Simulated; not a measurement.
# Ca2Ta3O: from a guess to a relaxed structure, part 3 of 3

Where does this trial cell of Ca2Ta3O go when cell and atoms are let free?

DFT PBE, scalar-relativistic, plane waves, PAW. The steps go on from the part before.

## (6) Relaxation on the finer mesh

The end of the coarse run is made exact in the group found at a tolerance of 0.06 Å and reduced to its primitive cell.

input.yaml reads:

```yaml
crystal:
  lattice:
    - [5.2222908217, 0.0, 0.0]
    - [-2.6111454108, 4.5226365175, 0.0]
    - [0.0, 0.0, 9.1986052223]
  atoms:
    - { symbol: Ca, position: [0.0, 0.0, 0.2644760328] }
    - { symbol: Ca, position: [0.0, 0.0, 0.7355239672] }
    - { symbol: Ta, position: [0.5, 0.0, 0.5] }
    - { symbol: Ta, position: [0.0, 0.5, 0.5] }
    - { symbol: Ta, position: [0.5, 0.5, 0.5] }
    - { symbol: O, position: [0.0, 0.0, 0.5] }
basis:
  ecutwfc: 420
kpoints:
  mp_grid: { grid: [12, 12, 4] }
hamiltonian:
  xc: pbe
scf:
  occupations: { method: gaussian, width: 0.1 }
output:
  forces: true
  stress: true
  eigenvalues: true
  write_density: true
  write_potential: true
  elf: true
  volumetric_format: npy
relax:
  adjacent_minimum: "off"
  f_tol: 0.01
  max_steps: 80
  cell: { stress_tol: 0.05 }
```

Launch:

```bash
$ dft run input.yaml --threads 1 --pin off --max-ram 2560MiB --backend cpu --events-out ev --progress --plain --runs-dir out
```

Standard output:

```text
Warning: RAYON_NUM_THREADS=1 ignored (pool sized by the plan → 1); use --threads N
Engine: dft, x86_64-unknown-linux-gnu
Pseudopotentials: kind: paw
Pseudopotential: Ca, paw, valence charge 10, recommended cutoff 420 eV (normal), Ca.paw
Pseudopotential: Ta, paw, valence charge 13, recommended cutoff 420 eV (normal), Ta.paw
Pseudopotential: O, paw, valence charge 6, recommended cutoff 420 eV (normal), O.paw
Functional definition: PBE
  parameter kappa = 0.804
  parameter beta = 0.06672455060314922
  exchange = pbe_x(kappa = kappa, mu = beta*pi^2/3)
  correlation = pbe_c(beta = beta)
Crystal: 6 atoms, lattice volume = 217.257 Å³
Basis set: ecut = 420 eV, 4237 PW (Γ), exchange–correlation on 72×72×128 points (8 copies of the dense FFT grid, shifted against one another)
Bands: 39, of which v1, the nominal top of the filled ones, is band 33 counted from 1 (32 counted from 0)
Symmetry: 24 space group operations
Space group: P6/mmm (ITA 191), of the structure as read, at distance tolerance 6.0e-5 Å
k-points: 57 of 576
Non-local potential: Ca, projectors of the file, l = 0: 3, l = 1: 2, l = 2: 2
Non-local potential: Ta, projectors of the file, l = 0: 3, l = 1: 2, l = 2: 2, l = 3: 1
Non-local potential: O, projectors of the file, l = 0: 2, l = 1: 2, l = 2: 1
PAW form: soft (Blöchl's): semilocal exchange-correlation on the pseudo side does not see the compensation charge
PAW one-centre angular grid: Ca, 110 points (default); XC on 64 Gauss nodes
PAW one-centre angular grid: Ta, 590 points (default); XC on 64 Gauss nodes
PAW one-centre angular grid: O, 110 points (default); XC on 64 Gauss nodes
Initial density: superposition of atomic densities (neutral atoms: chi_scale 0, normalization atom), corrected by the library's trained network
Initial wavefunctions: pseudopotential atomic-orbital guess
Functional: x = pbe(κ = 0.804, μ = 0.2195149727645171), c = pbe(β = 0.06672455060314922)
SCF iter   1: F=—  HF=-33992.496958 eV  |F-HF|=—  |Δ(HF+E_count)|=         —  Δρ=7.94e-3  dr2=3.85e-1  ethr=1.77e-3  ⟨swp⟩=8.9  Hψ=10411  notcnv=0
preconditioner: auto → LDOS  [metal: Δε(μ)=0.012 eV  Ē_g=3.933 eV  σ=0.100 eV  W_gap=0.07  n_scr=36 (ndim 8)  ℏωp=12.1 eV  f_vac=0.310  D(μ)=3.54/eV (n_scr^D=22)  β→1.0]
SCF iter   2: F=—  HF=-33992.487384 eV  |F-HF|=—  |Δ(HF+E_count)|=   9.57e-3  Δρ=3.80e-3  dr2=3.18e-1  ethr=5.92e-4  ⟨swp⟩=3.4  Hψ=4064  notcnv=0  defer=59
SCF iter   3: F=—  HF=-33992.450861 eV  |F-HF|=—  |Δ(HF+E_count)|=   3.65e-2  Δρ=1.15e-3  dr2=8.94e-3  ethr=4.89e-4  ⟨swp⟩=2.8  Hψ=3349  notcnv=0  defer=57
SCF iter   4: F=—  HF=-33992.450377 eV  |F-HF|=—  |Δ(HF+E_count)|=   4.84e-4  Δρ=4.33e-4  dr2=3.43e-4  ethr=1.38e-5  ⟨swp⟩=2.0  Hψ=3311  notcnv=0  defer=53
SCF iter   5: F=—  HF=-33992.450385 eV  |F-HF|=—  |Δ(HF+E_count)|=   8.31e-6  Δρ=8.62e-5  dr2=1.64e-5  ethr=5.27e-7  ⟨swp⟩=2.0  Hψ=3210  notcnv=0  defer=53
SCF iter   6: F=—  HF=-33992.450867 eV  |F-HF|=—  |Δ(HF+E_count)|=   4.82e-4  Δρ=2.24e-5  dr2=8.64e-7  ethr=2.53e-8  ⟨swp⟩=2.0  Hψ=3289  notcnv=0  defer=49
SCF iter   7: F=—  HF=-33992.450868 eV  |F-HF|=—  |Δ(HF+E_count)|=   9.80e-7  Δρ=3.84e-6  dr2=1.03e-7  ethr=1.54e-10  ⟨swp⟩=19.1  Hψ=18220  notcnv=0
SCF iter   8: F=-33992.450868 eV  HF=-33992.450868 eV  |F-HF|=3.50e-9  |Δ(HF+E_count)|=   3.79e-8  Δρ=1.10e-6  dr2=9.53e-9  ethr=1.54e-10  ⟨swp⟩=9.2  Hψ=13622  notcnv=0
SCF 1 converged in 8 iterations: F = -33992.450868 eV  dr2 = 9.53e-9
relax step   1: F+E_penalty+E_count = -33992.45086848 eV  Δ(F+E_penalty+E_count) = +0.000e0 eV  max|allowed force component| = 2.670e-2 eV/Å  Δτ_max = 0.0000 Å  P = +0.306 GPa  Ω = 217.257 Å³  (8 SCF iters, dr2 threshold 1.00e-7 eV, accepted)
Crystal: 6 atoms, lattice volume = 219.693 Å³
Basis set: ecut = 420 eV, 4285 PW (Γ), exchange–correlation on 72×72×128 points (8 copies of the dense FFT grid, shifted against one another)
Initial density: handed on by an earlier stage of this run
Initial wavefunctions: those handed on with the density
iter 1 solved again at ethr=1.42e-5 eV; its pass at ethr=3.10e-3 eV (dr2=9.25e-3 eV) is discarded
SCF iter   1: F=—  HF=-33992.453029 eV  |F-HF|=—  |Δ(HF+E_count)|=         —  Δρ=1.45e-3  dr2=9.28e-3  ethr=1.42e-5  ⟨swp⟩=2.0  Hψ=10858  notcnv=0
preconditioner: auto → LDOS  [metal: Δε(μ)=0.009 eV  Ē_g=3.828 eV  σ=0.100 eV  W_gap=0.05  n_scr=36 (ndim 8)  ℏωp=12.0 eV  f_vac=0.315  D(μ)=3.81/eV (n_scr^D=22)  β→1.0]
SCF iter   2: F=—  HF=-33992.451627 eV  |F-HF|=—  |Δ(HF+E_count)|=   1.40e-3  Δρ=1.06e-3  dr2=2.66e-3  ethr=1.42e-5  ⟨swp⟩=2.0  Hψ=2946  notcnv=0
SCF iter   3: F=—  HF=-33992.451135 eV  |F-HF|=—  |Δ(HF+E_count)|=   4.92e-4  Δρ=1.52e-4  dr2=5.62e-5  ethr=4.10e-6  ⟨swp⟩=2.0  Hψ=3252  notcnv=0
SCF iter   4: F=—  HF=-33992.451634 eV  |F-HF|=—  |Δ(HF+E_count)|=   4.99e-4  Δρ=4.32e-5  dr2=1.19e-5  ethr=8.65e-8  ⟨swp⟩=2.0  Hψ=3260  notcnv=0
SCF iter   5: F=-33992.451632 eV  HF=-33992.451632 eV  |F-HF|=1.06e-7  |Δ(HF+E_count)|=   1.24e-6  Δρ=1.21e-5  dr2=1.93e-7  ethr=9.01e-10  ⟨swp⟩=12.4  Hψ=18303  notcnv=0
SCF 2 converged in 5 iterations: F = -33992.451632 eV  dr2 = 1.93e-7
relax step   2: F+E_penalty+E_count = -33992.45163245 eV  Δ(F+E_penalty+E_count) = -7.640e-4 eV  max|allowed force component| = 6.224e-2 eV/Å  Δτ_max = 0.0052 Å  P = -0.220 GPa  Ω = 219.693 Å³  energy of the carried Pulay correction = -1.076e-3 eV  (5 SCF iters, dr2 threshold 5.86e-7 eV, accepted)
Crystal: 6 atoms, lattice volume = 219.380 Å³
iter 1 solved again at ethr=1.07e-5 eV; its pass at ethr=3.10e-3 eV (dr2=6.99e-3 eV) is discarded
SCF iter   1: F=—  HF=-33992.452568 eV  |F-HF|=—  |Δ(HF+E_count)|=         —  Δρ=9.35e-4  dr2=7.52e-3  ethr=1.07e-5  ⟨swp⟩=2.0  Hψ=9847  notcnv=0
preconditioner: auto → LDOS  [metal: Δε(μ)=0.061 eV  Ē_g=3.854 eV  σ=0.100 eV  W_gap=0.31  n_scr=36 (ndim 8)  ℏωp=12.0 eV  f_vac=0.316  D(μ)=3.68/eV (n_scr^D=22)  β→1.0]
SCF iter   2: F=—  HF=-33992.452242 eV  |F-HF|=—  |Δ(HF+E_count)|=   3.27e-4  Δρ=7.64e-4  dr2=5.50e-3  ethr=1.07e-5  ⟨swp⟩=2.0  Hψ=3290  notcnv=0
SCF iter   3: F=—  HF=-33992.451323 eV  |F-HF|=—  |Δ(HF+E_count)|=   9.18e-4  Δρ=7.78e-5  dr2=2.15e-5  ethr=8.47e-6  ⟨swp⟩=2.0  Hψ=3212  notcnv=0
SCF iter   4: F=—  HF=-33992.451865 eV  |F-HF|=—  |Δ(HF+E_count)|=   5.42e-4  Δρ=2.40e-5  dr2=1.67e-6  ethr=3.30e-8  ⟨swp⟩=2.0  Hψ=3287  notcnv=0
SCF iter   5: F=-33992.451865 eV  HF=-33992.451865 eV  |F-HF|=9.73e-8  |Δ(HF+E_count)|=   3.44e-7  Δρ=9.42e-6  dr2=2.20e-7  ethr=3.72e-10  ⟨swp⟩=13.9  Hψ=17740  notcnv=0
SCF 3 converged in 5 iterations: F = -33992.451865 eV  dr2 = 2.20e-7
relax step   3: F+E_penalty+E_count = -33992.45186537 eV  Δ(F+E_penalty+E_count) = -2.329e-4 eV  max|allowed force component| = 8.159e-2 eV/Å  Δτ_max = 0.0147 Å  P = +0.109 GPa  Ω = 219.380 Å³  energy of the carried Pulay correction = -9.389e-4 eV  (5 SCF iters, dr2 threshold 2.42e-7 eV, accepted)
[... 9 lines left out ...]
relax step   4: F+E_penalty+E_count = -33992.45258551 eV  Δ(F+E_penalty+E_count) = -7.201e-4 eV  max|allowed force component| = 2.244e-4 eV/Å  Δτ_max = 0.0076 Å  P = +0.004 GPa  Ω = 219.335 Å³  energy of the carried Pulay correction = -9.189e-4 eV  (5 SCF iters, dr2 threshold 4.16e-7 eV, accepted)
[... 12 lines left out ...]
relax step   5: F+E_penalty+E_count = -33992.45253809 eV  Δ(F+E_penalty+E_count) = +4.742e-5 eV  max|allowed force component| = 7.467e-4 eV/Å  Δτ_max = 0.0016 Å  P = +0.004 GPa  Ω = 219.493 Å³  energy of the carried Pulay correction = -9.883e-4 eV  (7 SCF iters, accepted)
[... 12 lines left out ...]
relax step   6: F+E_penalty+E_count = -33992.45227454 eV  Δ(F+E_penalty+E_count) = +2.636e-4 eV  max|allowed force component| = 2.534e-4 eV/Å  Δτ_max = 0.0068 Å  P = +0.001 GPa  Ω = 220.181 Å³  energy of the carried Pulay correction = -1.290e-3 eV  (8 SCF iters, accepted)
Initial wavefunctions: pseudopotential atomic-orbital guess (no wavefunctions were taken with the density)
iter 1 solved again at ethr=4.05e-7 eV; its pass at ethr=3.10e-3 eV (dr2=2.63e-4 eV) is discarded
SCF iter   1: F=—  HF=-33992.451041 eV  |F-HF|=—  |Δ(HF+E_count)|=         —  Δρ=1.04e-4  dr2=3.34e-5  ethr=4.05e-7  ⟨swp⟩=4.3  Hψ=16843  notcnv=0
preconditioner: auto → LDOS  [metal: Δε(μ)=0.060 eV  Ē_g=3.835 eV  σ=0.100 eV  W_gap=0.31  n_scr=36 (ndim 8)  ℏωp=12.0 eV  f_vac=0.317  D(μ)=3.64/eV (n_scr^D=22)  β→1.0]
SCF iter   2: F=—  HF=-33992.453420 eV  |F-HF|=—  |Δ(HF+E_count)|=   2.38e-3  Δρ=5.02e-5  dr2=7.39e-5  ethr=5.14e-8  ⟨swp⟩=2.9  Hψ=3415  notcnv=0
SCF iter   3: F=—  HF=-33992.453415 eV  |F-HF|=—  |Δ(HF+E_count)|=   5.25e-6  Δρ=1.71e-5  dr2=7.44e-6  ethr=5.14e-8  ⟨swp⟩=2.0  Hψ=2462  notcnv=0
SCF iter   4: F=—  HF=-33992.453415 eV  |F-HF|=—  |Δ(HF+E_count)|=   5.34e-7  Δρ=1.08e-5  dr2=3.37e-6  ethr=1.15e-8  ⟨swp⟩=1.5  Hψ=2251  notcnv=0
SCF iter   5: F=—  HF=-33992.453671 eV  |F-HF|=—  |Δ(HF+E_count)|=   2.57e-4  Δρ=3.38e-6  dr2=3.65e-8  ethr=5.18e-9  ⟨swp⟩=2.0  Hψ=2529  notcnv=0
SCF iter   6: F=—  HF=-33992.453671 eV  |F-HF|=—  |Δ(HF+E_count)|=   1.30e-8  Δρ=9.31e-7  dr2=2.58e-9  ethr=5.61e-11  ⟨swp⟩=2.1  Hψ=3315  notcnv=0
SCF iter   7: F=—  HF=-33992.453671 eV  |F-HF|=—  |Δ(HF+E_count)|=  2.11e-10  Δρ=2.47e-7  dr2=6.17e-10  ethr=3.98e-12  ⟨swp⟩=2.0  Hψ=3295  notcnv=0
SCF iter   8: F=—  HF=-33992.453671 eV  |F-HF|=—  |Δ(HF+E_count)|=   1.20e-9  Δρ=7.90e-8  dr2=9.22e-11  ethr=1.00e-12  ⟨swp⟩=2.0  Hψ=2851  notcnv=0
SCF iter   9: F=-33992.453671 eV  HF=-33992.453671 eV  |F-HF|=2.18e-11  |Δ(HF+E_count)|=  7.28e-12  Δρ=1.98e-8  dr2=9.02e-12  ethr=1.00e-12  ⟨swp⟩=8.0  Hψ=10336  notcnv=0
SCF 7 converged in 9 iterations: F = -33992.453671 eV  dr2 = 9.02e-12
relax step   7: F+E_penalty+E_count = -33992.45367125 eV  Δ(F+E_penalty+E_count) = -1.397e-3 eV  max|allowed force component| = 1.851e-4 eV/Å  Δτ_max = 0.0000 Å  P = +0.011 GPa  Ω = 220.181 Å³  stress off target by 1.92e-2 GPa  SCF on the basis re-selected at this cell (its energy is not comparable with the rows above)  (9 SCF iters)
basis re-selected at this cell: Δ(F+E_penalty+E_count) = -1.397e-3 eV, ΔP = +0.010 GPa vs the last step (what re-selecting the basis moved, of the pressure what is left beyond the Pulay correction that the steps carried, after the strain that the cell walked since its last selection, with what the two solves' SCF thresholds leave and, on support functions, any second-order correction that the steps lacked; it is no measure of the basis error at this ecutwfc). This SCF's stress stands 1.92e-2 GPa from its target on what of the cell is left free (relax.cell.stress_tol is 5.00e-2 GPa) and its largest allowed force component is 1.85e-4 eV/Å (relax.f_tol is 1.00e-2 eV/Å): within both
SCF converged after 9 iterations
Free energy (F): -33992.453671 eV
Harris-Foulkes:  -33992.453671 eV  (|F-HF|=2.18e-11)
Internal energy: -33992.435449 eV  (E = F + TS)
E sigma→0 (E₀):  -33992.444560 eV
Entropy (-TS):   -0.018222 eV (-3.037 meV/atom)
Fermi energy:    5.795401 eV
--- Per-component energies (eV) ---
  E_band       = -1174.416372
  E_kinetic    = 1826.665019
  E_local      = -11464.087267  (includes V_loc(G=0)·N_el)
  E_nonlocal   = 224.502556
  E_hartree    = 4891.941222
  E_xc         = -998.533676
  E_vxc        = -1042.010524  (∫ρ·V_xc dr)
  E_paw        = -27064.728154  (= ΣΔE_a)
  E_vpaw       = -503.371714  (= ΣTr[D̂ρ^β])
  E_aug_tail   = 0.002802  (compensation charges beyond the density's cutoff)
  E_ewald      = -1408.197951
  E_smearing   = -0.018222  (= −TS)
  E_closure    = 0.000000  (closes the sum)
  Σ components = -33992.453671   (vs F -33992.453671, Δ=0.00e0)
--- Forces (eV/Å), atoms counted from 1 ---
  atom   1  Ca     0.00000000    -0.00000000     0.00018509
  atom   2  Ca    -0.00000000     0.00000000    -0.00018509
  atom   3  Ta    -0.00000000     0.00000000     0.00000000
  atom   4  Ta     0.00000000     0.00000000     0.00000000
  atom   5  Ta    -0.00000000     0.00000000     0.00000000
  atom   6  O     -0.00000000     0.00000000     0.00000000
  max |Σ_I F_I| component: 2.71e-20 eV/Å
--- Stress (GPa, compression-positive) ---
        0.007089       0.000000      -0.000000
        0.000000       0.007089       0.000000
       -0.000000       0.000000       0.019162
  P = ⅓ Tr σ = 0.0111 GPa (0.111 kbar)
--- Band table (eV; the first three rows and the last of 57) ---
  k-point 0: bands = ["-61.8492", "-61.6336", "-61.6336", "-35.5441", "-35.5418", "-29.5408", "-28.9149", "-28.9149", "-28.4351", "-28.1337", "-28.1337", "-27.8284", "-27.3577", "-27.3577", "-17.0028", "-16.6513", "-16.5686", "-16.5686", "-16.5679", "-16.5679", "-13.0693", "0.1813", "0.6210", "0.6210", "0.9827", "2.9858", "2.9858", "3.0771", "3.2618", "4.5398", "4.5398", "4.7318", "5.0368", "5.8861", "6.7871", "6.7871", "8.3263", "8.3263", "9.2361"]
  k-point 1: bands = ["-61.8492", "-61.6336", "-61.6336", "-35.5440", "-35.5418", "-29.5408", "-28.9149", "-28.9149", "-28.4351", "-28.1337", "-28.1337", "-27.8284", "-27.3577", "-27.3577", "-17.0017", "-16.6526", "-16.5685", "-16.5685", "-16.5679", "-16.5679", "-13.0689", "0.1829", "0.6210", "0.6210", "0.9719", "2.9859", "2.9859", "3.1238", "3.2617", "4.4270", "4.5395", "4.5395", "5.1987", "6.1791", "6.7962", "6.7962", "8.2902", "8.2902", "9.0047"]
  k-point 2: bands = ["-61.8492", "-61.6336", "-61.6336", "-35.5440", "-35.5419", "-29.5408", "-28.9149", "-28.9149", "-28.4351", "-28.1337", "-28.1337", "-27.8284", "-27.3577", "-27.3577", "-17.0006", "-16.6539", "-16.5684", "-16.5684", "-16.5681", "-16.5681", "-13.0685", "0.1845", "0.6212", "0.6212", "0.9612", "2.9860", "2.9860", "3.1779", "3.2615", "4.2337", "4.5391", "4.5391", "5.2488", "6.5309", "6.8055", "6.8055", "8.2549", "8.2549", "8.5343"]
  k-point 56: bands = ["-61.7422", "-61.7422", "-61.6334", "-35.5442", "-35.5416", "-28.7720", "-28.7720", "-28.7074", "-28.2869", "-28.2869", "-28.1347", "-28.1230", "-28.1230", "-27.6211", "-16.9739", "-16.6559", "-16.5734", "-16.5734", "-16.5684", "-16.5684", "-12.9349", "-0.5577", "-0.5577", "0.7444", "3.6599", "3.6599", "4.5585", "4.5585", "4.6478", "5.1988", "5.4465", "5.4465", "5.8052", "6.2745", "6.2745", "6.9031", "7.2979", "7.2979", "7.6294"]
--- Relaxed structure (6 steps of the walk, 6 accepted, 1 SCFs on fresh bases) ---
  F+E_penalty+E_count = -33992.45367125 eV   max|allowed force component| = 1.851e-4 eV/Å   (the final SCF, on the basis selected at the relaxed cell)
  cell:  # Å, volume = 220.1805 Å³
    - [5.2410775641539376, -2.897147849490475e-11, 9.469196124354655e-19]
    - [-2.620538782051879, 4.5389063137764625, -4.734598062131992e-19]
    - [1.6679154779918294e-18, 9.086389954978483e-34, 9.255653512752797]
  atoms:
    - { symbol: Ca, position: [7.317843054035943e-20, 4.67144084548757e-31, 0.26672127493782033] }
    - { symbol: Ca, position: [-7.317843054035955e-20, -4.6713943151926765e-31, 0.73327872506218] }
    - { symbol: Ta, position: [0.5, -1.015747343582169e-30, 0.5] }
    - { symbol: Ta, position: [-1.5911951860861299e-19, 0.5, 0.5] }
    - { symbol: Ta, position: [0.5000000000000001, 0.5, 0.5] }
    - { symbol: O, position: [-2.407412430484045e-35, -7.647233177029625e-37, 0.5] }
```

Wall time 1.8 min (1 thread of Intel Xeon 6975P-C (Granite Rapids), shared host); peak memory 0.72 GiB.

The steps of the relaxation:

| step | energy from step 1 (eV/cell) | largest force component (eV/Å) | pressure (GPa) | volume (Å³) |
| --- | --- | --- | --- | --- |
| 1 | 0.0000 | 0.0267 | 0.31 | 217.26 |
| 2 | -0.0008 | 0.0622 | -0.22 | 219.69 |
| 3 | -0.0010 | 0.0816 | 0.11 | 219.38 |
| 4 | -0.0017 | 0.0002 | 0.00 | 219.33 |
| 5 | -0.0017 | 0.0007 | 0.00 | 219.49 |
| 6 | -0.0014 | 0.0003 | 0.00 | 220.18 |
| 7 | -0.0028 | 0.0002 | 0.01 | 220.18 |

Step 1 is the start. Step 7 repeats the geometry before it on a plane-wave basis chosen anew for that cell, so its energy need not be comparable with the rows above.

|  | before | after | change |
| --- | --- | --- | --- |
| a (Å) | 5.222 | 5.241 | +0.4 % |
| b (Å) | 5.222 | 5.241 | +0.4 % |
| c (Å) | 9.199 | 9.256 | +0.6 % |
| volume (Å³/atom) | 36.21 | 36.70 | +1.3 % |
| shortest distance (Å) | 2.166 | 2.159 | -0.3 % |
| space group (0.01 Å) | P6/mmm | P6/mmm | same |

The run keeps the 24 symmetry operations of the start, so it could not have lowered the symmetry.

Density in a lattice plane of the grid's cell (edges 5.24 and 9.26 Å, at 0.000 of the third edge), which holds Ca and Ta and O.

Values in e/Å³, 12 rows by 6 columns:
```
0.01 0.01 0.01 0.01 0.01 0.01
0.62 0.08 0.02 0.01 0.02 0.08
6.56 0.75 0.04 0.03 0.04 0.75
2.61 0.28 0.10 0.09 0.10 0.28
1.07 0.22 0.32 1.83 0.32 0.22
7.57 0.58 0.97 3.52 0.97 0.58
1.07 0.22 0.32 1.83 0.32 0.22
2.61 0.28 0.10 0.09 0.10 0.28
6.56 0.75 0.04 0.03 0.04 0.75
0.62 0.08 0.02 0.01 0.02 0.08
0.01 0.01 0.01 0.01 0.01 0.01
0.01 0.01 0.00 0.00 0.00 0.01
```
Columns run along the first of these edges and rows up along the second, over one cell in 6 and 12 even steps from the bottom left corner. Atoms in the plane (fractional): Ca at (0.00, 0.27), Ca at (1.00, 0.73), Ta at (0.50, 0.50), O at (1.00, 0.50).

ELF in the same plane.

Ten even steps from ' ' (0.02) to '@' (0.86):
```
                            
          ..........        
++==      ..::::::..      ==
@@@@**    ::------::    **@@
%%@@@@::  --======--  ::@@@@
@@@@%%....==------==....%%@@
##++..  ----......----  ..++
==--....::::------::::....--
@@@@##::..++%%##%%++..::##@@
--%%%%::  ++++  ++++  ::%%%%
@@@@##::..++%%##%%++..::##@@
==--....::::------::::....--
##++..  ----......----  ..++
@@@@%%....==------==....%%@@
%%@@@@::  --======--  ::@@@@
@@@@**    ::------::    **@@
++==      ..::::::..      ==
          ..........        
                            
::::....              ....::
```
Columns run along the first of these edges and rows up along the second, over one cell in 14 and 20 even steps from the bottom left corner. Atoms in the plane (fractional): Ca at (0.00, 0.27), Ca at (1.00, 0.73), Ta at (0.50, 0.50), O at (1.00, 0.50).

Both are smooth fields of the valence electrons: close to the nuclei they are not physical.

Outside the cores ELF peaks at 0.85 in the shell around O, 0.5 Å from O; 0.64 between the atoms, 2.0 Å from Ta.

## (7) Outcome

The summary covers parts 1 to 3. Changes of volume or cell count from the first structure of part 1.

```
                                                              quantity                                                                       value
                                symmetry at the end (tolerance 0.05 Å)                                                space group P6/mmm (No. 191)
                                                     conventional cell  a = 5.241 Å, b = 5.241 Å, c = 9.256 Å, α = 90.00°, β = 90.00°, γ = 120.00°
                                                                volume                                                               36.70 Å³/atom
energy over the elements (uncorrected; H, N, O, F and Cl as molecules)                                                               +0.50 eV/atom
                                                       gap on the mesh                                                                none (metal)
```

What this shows: The space group P6/mmm (No. 191) is kept, and the volume per atom grows by 65.6 % from the first guess. The formation energy is positive, so the separate elements lie lower. No finished test with a distortion of lower symmetry is shown, so the end may be a saddle point. The runs treat Ta without spin-orbit coupling. A spin-polarised run here lost its starting moments, which speaks against magnetism, though one start doesn't rule it out. Other magnetic orders were not searched.
